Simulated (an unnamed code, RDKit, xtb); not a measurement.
# C3H7FGeO: ranking a sample of isomers

Which of a sample of isomers of C3H7FGeO is the most stable in the gas at 298.15 K, and what are its properties? The sample is small against all isomers, and the most stable one of this formula need not be in it.

The funnel: GFN2-xTB relaxations, single points with a density functional, relaxations at r2SCAN-D4/def2-SVP, harmonic vibrations (at GFN2-xTB), and a last energy at a higher level. All values are calculated.

### 1 Possible bonding patterns

Isomers were taken from a list of plausible structures; this is a sample, not all of them. That gives 9 candidates.

| label | SMILES | spin |
| --- | --- | --- |
| c026 | C[C@H](C=O)[GeH2][F] | singlet |
| c038 | C=C(C)[O][GeH2][F] | singlet |
| c387 | C=[C](OC)[GeH2][F] | singlet |
| c740 | FC[C@@H]1O[CH2][GeH2]1 | singlet |
| c767 | C[O][GeH2]/[CH]=C/F | singlet |
| c782 | C[C](=O)[GeH2][CH2]F | singlet |
| c796 | FC[C@@H]1[CH2][GeH2][O]1 | singlet |
| c893 | F[CH2][Ge@@H]1[CH2]C[O]1 | singlet |
| c925 | F/C=C\C[O][GeH3] | singlet |

Candidates are built by distance geometry, with a force field where one applies, in up to four conformers (letters a to d).

### 2 Cheap relaxation of all starts

All 21 starts are relaxed the same way. One of them, c387c (taken from a list of plausible isomers, embedded by distance geometry and UFF), in full:

File start.xyz:

```xyz
13
c387c
C     -1.139432     0.054441     1.634445
C     -0.096225     0.514120     0.972611
C     -1.015211     2.832195     0.628222
F      2.362765    -0.689240     2.199470
Ge     1.413997    -0.652160     0.675895
O     -0.020124     1.857694     0.484818
H     -1.225697    -0.953081     1.981376
H     -2.054503     0.682517     1.832429
H     -0.649759     3.782916     0.159362
H     -1.928325     2.506697     0.108328
H     -1.258336     3.040043     1.722207
H      0.891786    -2.058268     0.338115
H      2.287588    -0.089291    -0.439549
```

Launch:

```console
$ xtb start.xyz --gfn 2 --opt
```

The program printed, cut to the lines that bear on the results:

```text
* xtb version 6.7.1
[...]
          :  # basis functions                  37          :
[...]
          :  # electrons                        36          :
[...]
          :  Hamiltonian                  GFN2-xTB          :
[...]
          :  net charge                          0          :
          :  unpaired electrons                  0          :
[...]
   *** convergence criteria satisfied after 12 iterations ***
[...]
   *** GEOMETRY OPTIMIZATION CONVERGED AFTER 19 ITERATIONS ***
[...]
   *** convergence criteria satisfied after 3 iterations ***
[...]
         ::                     SUMMARY                     ::
         :::::::::::::::::::::::::::::::::::::::::::::::::::::
         :: total energy             -20.721441726114 Eh    ::
         :: gradient norm              0.000389678264 Eh/a0 ::
         :: HOMO-LUMO gap              4.771364591492 eV    ::
         ::.................................................::
         :: SCC energy               -20.899886665442 Eh    ::
         :: -> isotropic ES            0.022531279838 Eh    ::
         :: -> anisotropic ES          0.002101338422 Eh    ::
         :: -> anisotropic XC          0.003758878698 Eh    ::
         :: -> dispersion             -0.007579088849 Eh    ::
         :: repulsion energy           0.178444939328 Eh    ::
         :: add. restraining           0.000000000000 Eh    ::
         :: total charge               0.000000000000 e     ::
         :::::::::::::::::::::::::::::::::::::::::::::::::::::
[...]
        18        2.0000           -0.3963132             -10.7842 (HOMO)
        19                         -0.2209688              -6.0129 (LUMO)
[...]
     #   Z          covCN         q      C6AA      α(0)
     1   6          2.847    -0.133    31.383     9.181
     2   6          2.745     0.094    25.898     8.333
     3   6          3.646     0.032    20.360     6.485
     4   9          0.715    -0.279    12.094     4.107
     5  32          3.523     0.241   168.632    23.407
     6   8          1.735    -0.245    18.046     5.736
     7   1          0.926     0.050     2.322     2.383
     8   1          0.926     0.046     2.369     2.407
     9   1          0.925     0.065     2.140     2.288
    10   1          0.924     0.044     2.393     2.419
    11   1          0.924     0.048     2.347     2.396
    12   1          0.936     0.013     2.842     2.636
    13   1          0.938     0.023     2.681     2.560
[...]
     #   Z sym  total        # sym  WBO       # sym  WBO       # sym  WBO
 ---------------------------------------------------------------------------
     1   6      3.982 --     2      1.845     7      0.966     8      0.965
                             6      0.135
     2   6      3.924 --     1      1.845     6      1.074     5      0.807
     3   6      3.945 --     9      0.980    11      0.977    10      0.976
                             6      0.972
     4   9      1.213 --     5      1.103
     5  32      3.712 --     4      1.103    13      0.815    12      0.810
                             2      0.807
     6   8      2.307 --     2      1.074     3      0.972     1      0.135
     7   1      0.998 --     1      0.966
     8   1      0.998 --     1      0.965
     9   1      0.996 --     3      0.980
    10   1      0.998 --     3      0.976
[...]
molecular dipole:
                 x           y           z       tot (Debye)
 q only:       -0.956       0.164      -0.633
   full:       -1.273       0.327      -0.633       3.708
molecular quadrupole (traceless):
[...]
          | TOTAL ENERGY              -20.721441726114 Eh   |
          | GRADIENT NORM               0.000389678264 Eh/α |
          | HOMO-LUMO GAP               4.771364591492 eV   |
           -------------------------------------------------
[...]
```

### 3 What the search left

21 of the 21 relaxations converged; 3 ended on a minimum already found. 18 distinct structures remain:

| label | start | SMILES after | spin | energy (kcal/mol) |
| --- | --- | --- | --- | --- |
| c038b | drawn | C=C(C)[O][GeH2][F] | singlet | 0.0 |
| c038a | drawn | C=C(C)[O][GeH2][F] | singlet | 0.6 |
| c026a | drawn | C[C@H](C=O)[GeH2][F] | singlet | 18.3 |
| c026b | drawn | C[C@H](C=O)[GeH2][F] | singlet | 20.2 |
| c387c | drawn | C=[C](OC)[GeH2][F] | singlet | 24.8 |
| c387a | drawn | C=[C](OC)[GeH2][F] | singlet | 28.7 |
| c387b | drawn | C=[C](OC)[GeH2][F] | singlet | 29.4 |
| c796b | drawn | FC[C@@H]1[CH2][GeH2][O]1 | singlet | 35.7 |
| c796a | drawn | FC[C@@H]1[CH2][GeH2][O]1 | singlet | 37.8 |
| c925a | drawn | F/C=C\C[O][GeH3] | singlet | 43.5 |
| c893a | drawn | F[CH2][Ge@@H]1[CH2]C[O]1 | singlet | 45.4 |
| c767a | drawn | C[O][GeH2]/[CH]=C/F | singlet | 48.6 |
| c767d | drawn | C[O][GeH2]/[CH]=C/F | singlet | 48.7 |
| c782a | drawn | C[C](=O)[GeH2][CH2]F | singlet | 53.7 |
| c782b | drawn | C[C](=O)[GeH2][CH2]F | singlet | 53.9 |
| c782c | drawn | C[C](=O)[GeH2][CH2]F | singlet | 54.3 |
| c740b | drawn | FC[C@@H]1O[CH2][GeH2]1 | singlet | 59.7 |
| c740a | drawn | FC[C@@H]1O[CH2][GeH2]1 | singlet | 64.6 |

### 4 Screening with a density functional

A choice of the minima (the low ones first, few conformers of a pattern, up to a cap) and the lowest that fell apart get a single point at r2SCAN-D4/def2-SVP on the tight-binding geometry, and one at HF/STO-3G for comparison. The lowest singlets are also tried as triplets at the same geometry (label ending in t). Within 30 kcal/mol but not screened, among others: c387b. The first, c038b:

File input.yaml:

```yaml
crystal:
  periodic: [false, false, false]
  atoms:
    - {symbol: C, position_ang: [0.455788, 2.212704, 0.198981]}
    - {symbol: C, position_ang: [1.541914, 1.519706, -0.105201]}
    - {symbol: C, position_ang: [1.822648, 0.960257, -1.470789]}
    - {symbol: F, position_ang: [4.257237, 0.843664, 2.714885]}
    - {symbol: Ge, position_ang: [2.739319, 1.616576, 2.464370]}
    - {symbol: O, position_ang: [2.534642, 1.230227, 0.785193]}
    - {symbol: H, position_ang: [-0.297009, 2.412682, -0.540305]}
    - {symbol: H, position_ang: [0.294018, 2.595310, 1.194558]}
    - {symbol: H, position_ang: [1.045602, 0.256152, -1.760111]}
    - {symbol: H, position_ang: [2.780018, 0.447595, -1.459705]}
    - {symbol: H, position_ang: [1.854290, 1.758489, -2.209180]}
    - {symbol: H, position_ang: [1.778682, 0.891294, 3.359391]}
    - {symbol: H, position_ang: [2.997511, 3.074188, 2.706885]}
basis:
  gaussian:
    orbitals: def2-SVP
hamiltonian:
  xc: {name: r2SCAN}
  dispersion: d4
scf:
  lower_state_search: "off"
```

Launch:

```console
$ dft run input.yaml --threads 4 --pin off --max-ram 7830MiB --events-out events.jsonl --progress --plain --runs-dir runs
```

The program printed, cut to the lines that bear on the results:

```text
Warning: RAYON_NUM_THREADS=4 ignored (pool sized by the plan → 4); use --threads N
Functional definition: r2SCAN
  name "r2SCAN"
[...]
1522 factors; their error is unknown
[...]
mean field -64490.39874154 eV, -2369.9784405892 hartree, gradient 3.3e-6 eV, S^2 0.000000; 0 other end points of the search recorded, 0 dependent functions left out
reference -64490.39875276 eV, -2369.9784410016 hartree; 37, 37 occupied and 100, 100 virtual orbitals, 1522 factors
Total energy: -64490.46886727 eV, -2369.9810176623 hartree
Checks for a lower state left out: stability, starts, cluster_reference, orbital_swaps, neighbouring_geometries, increment
```

Wall time 1.5 s (4 threads of Arm Neoverse V2, shared host); peak memory 0.19 GiB.

Relative energies in kcal/mol, each column from its lowest structure that stays in one piece:

| label | SMILES | spin | GFN2-xTB | HF/STO-3G | r2SCAN-D4/def2-SVP |
| --- | --- | --- | --- | --- | --- |
| c038b | C=C(C)[O][GeH2][F] | singlet | 0.0 | 0.0 | 0.0 |
| c038a | C=C(C)[O][GeH2][F] | singlet | 0.6 | 2.6 | 0.5 |
| c026b | C[C@H](C=O)[GeH2][F] | singlet | 20.2 | 3.9 | 3.4 |
| c026a | C[C@H](C=O)[GeH2][F] | singlet | 18.3 | 4.3 | 4.0 |
| c387c | C=[C](OC)[GeH2][F] | singlet | 24.8 | 16.8 | 22.0 |
| c387a | C=[C](OC)[GeH2][F] | singlet | 28.7 | 21.0 | 23.2 |
| c026bt | C[C@H](C=O)[GeH2][F] | triplet | – | – | 84.0 |
| c038bt | C=C(C)[O][GeH2][F] | triplet | – | – | 96.0 |

Measured from c038b, GFN2-xTB misplaces c026b by 17 kcal/mol against r2SCAN-D4/def2-SVP, so minima dropped on its energies alone could hide the lowest isomer.

### 5 Refinement at r2SCAN-D4/def2-SVP

3 candidates are relaxed at r2SCAN-D4/def2-SVP (chosen among the lowest in one piece, one conformer a pattern). The first, c038b:

input.yaml: that of step 4 with these lines changed.

```diff
@@ -19,2 +19,6 @@
     orbitals: def2-SVP
+scf:
+  lower_state_search: off
+relax:
+  f_tol: 0.006
 hamiltonian:
@@ -22,3 +26 @@
   dispersion: d4
-scf:
-  lower_state_search: "off"
```

Launch:

```console
$ dft run input.yaml --threads 4 --pin off --max-ram 7830MiB --events-out events.jsonl --progress --plain --runs-dir runs
```

The program printed, cut to the lines that bear on the results:

```text
Warning: RAYON_NUM_THREADS=4 ignored (pool sized by the plan → 4); use --threads N
[...]
[... 2 set-up lines as earlier in the session ...]
[...]
1522 factors; their error is unknown
[...]
mean field -64490.39874071 eV, -2369.9784405588 hartree, gradient 4.5e-6 eV, S^2 0.000000; 0 other end points of the search recorded, 0 dependent functions left out
[...]
reference -64490.39875193 eV, -2369.9784409713 hartree; 37, 37 occupied and 100, 100 virtual orbitals, 1522 factors
relax step   1: F+E_penalty+E_count = -64490.46885522 eV  Δ(F+E_penalty+E_count) = +0.000e0 eV  max|allowed force component| = 1.385e0 eV/Å  Δτ_max = 0.0000 Å  (19 SCF iters, accepted)
[...]
relax step   8: F+E_penalty+E_count = -64490.60953320 eV  Δ(F+E_penalty+E_count) = +1.617e-3 eV  max|allowed force component| = 4.462e-1 eV/Å  Δτ_max = 0.1923 Å  (19 SCF iters, rejected (line search))
[...]
Atom 4 at     2.678303     1.522992     2.446437 Å, force    -0.004997    -0.002408    -0.000443 eV/Å
Atom 5 at     2.581314     1.041814     0.726905 Å, force    -0.002000     0.001924     0.001517 eV/Å
Atom 6 at    -0.109076     2.684981    -0.472826 Å, force     0.003137    -0.001342     0.002876 eV/Å
Atom 7 at     0.540799     2.742358     1.273214 Å, force     0.000657    -0.001768    -0.002642 eV/Å
Atom 8 at     1.745524    -0.154818    -1.452480 Å, force     0.000641     0.001039    -0.000041 eV/Å
Atom 9 at     2.777958     1.217058    -1.881517 Å, force    -0.000455    -0.000384    -0.000291 eV/Å
Atom 10 at     1.010215     1.314908    -2.172006 Å, force     0.000373    -0.000368     0.000725 eV/Å
Atom 11 at     1.477866     0.982336     3.225610 Å, force     0.002571     0.001639    -0.001808 eV/Å
Atom 12 at     2.988875     3.015564     2.570321 Å, force     0.000413     0.001273     0.000134 eV/Å
Dipole moment:    -0.332643     0.237988    -0.035370 e Å
Checks for a lower state left out: stability, starts, cluster_reference, orbital_swaps, neighbouring_geometries, increment
```

It took 53 s on 4 threads of Arm Neoverse V2, shared host; peak memory 0.2 GiB.

Energy change by step (eV): 0.0000, -0.0984, -0.1231, -0.1348, -0.1355, -0.1404, -0.1423, -0.1407, -0.1497, -0.1600, -0.1685, -0.2056, -0.2081, -0.2007, -0.2258, -0.2297, -0.2308, -0.2314, -0.2316, -0.2317, -0.2318, -0.2320, -0.2321, -0.2322, -0.2323, -0.2324, -0.2324, -0.2325, -0.2325, -0.2325.

After the run. Bond lengths: C1–C2 1.347 Å, C2–C3 1.495 Å, F4–Ge5 1.731 Å, C2–O6 1.361 Å, Ge5–O6 1.788 Å, C1–H7 1.091 Å, C1–H8 1.095 Å, C3–H9 1.102 Å, C3–H10 1.102 Å, C3–H11 1.097 Å, Ge5–H12 1.530 Å, Ge5–H13 1.530 Å. Some angles: C1–C2–C3 124.7°, C1–C2–O6 124.3°, C3–C2–O6 111.0°, F4–Ge5–O6 101.2°, C2–O6–Ge5 122.7°, C2–C1–H7 120.4°, C2–C1–H8 122.6°, C2–C3–H9 109.9°, C2–C3–H10 109.9°, C2–C3–H11 111.6°.

(Continued in part 2 of 2.)
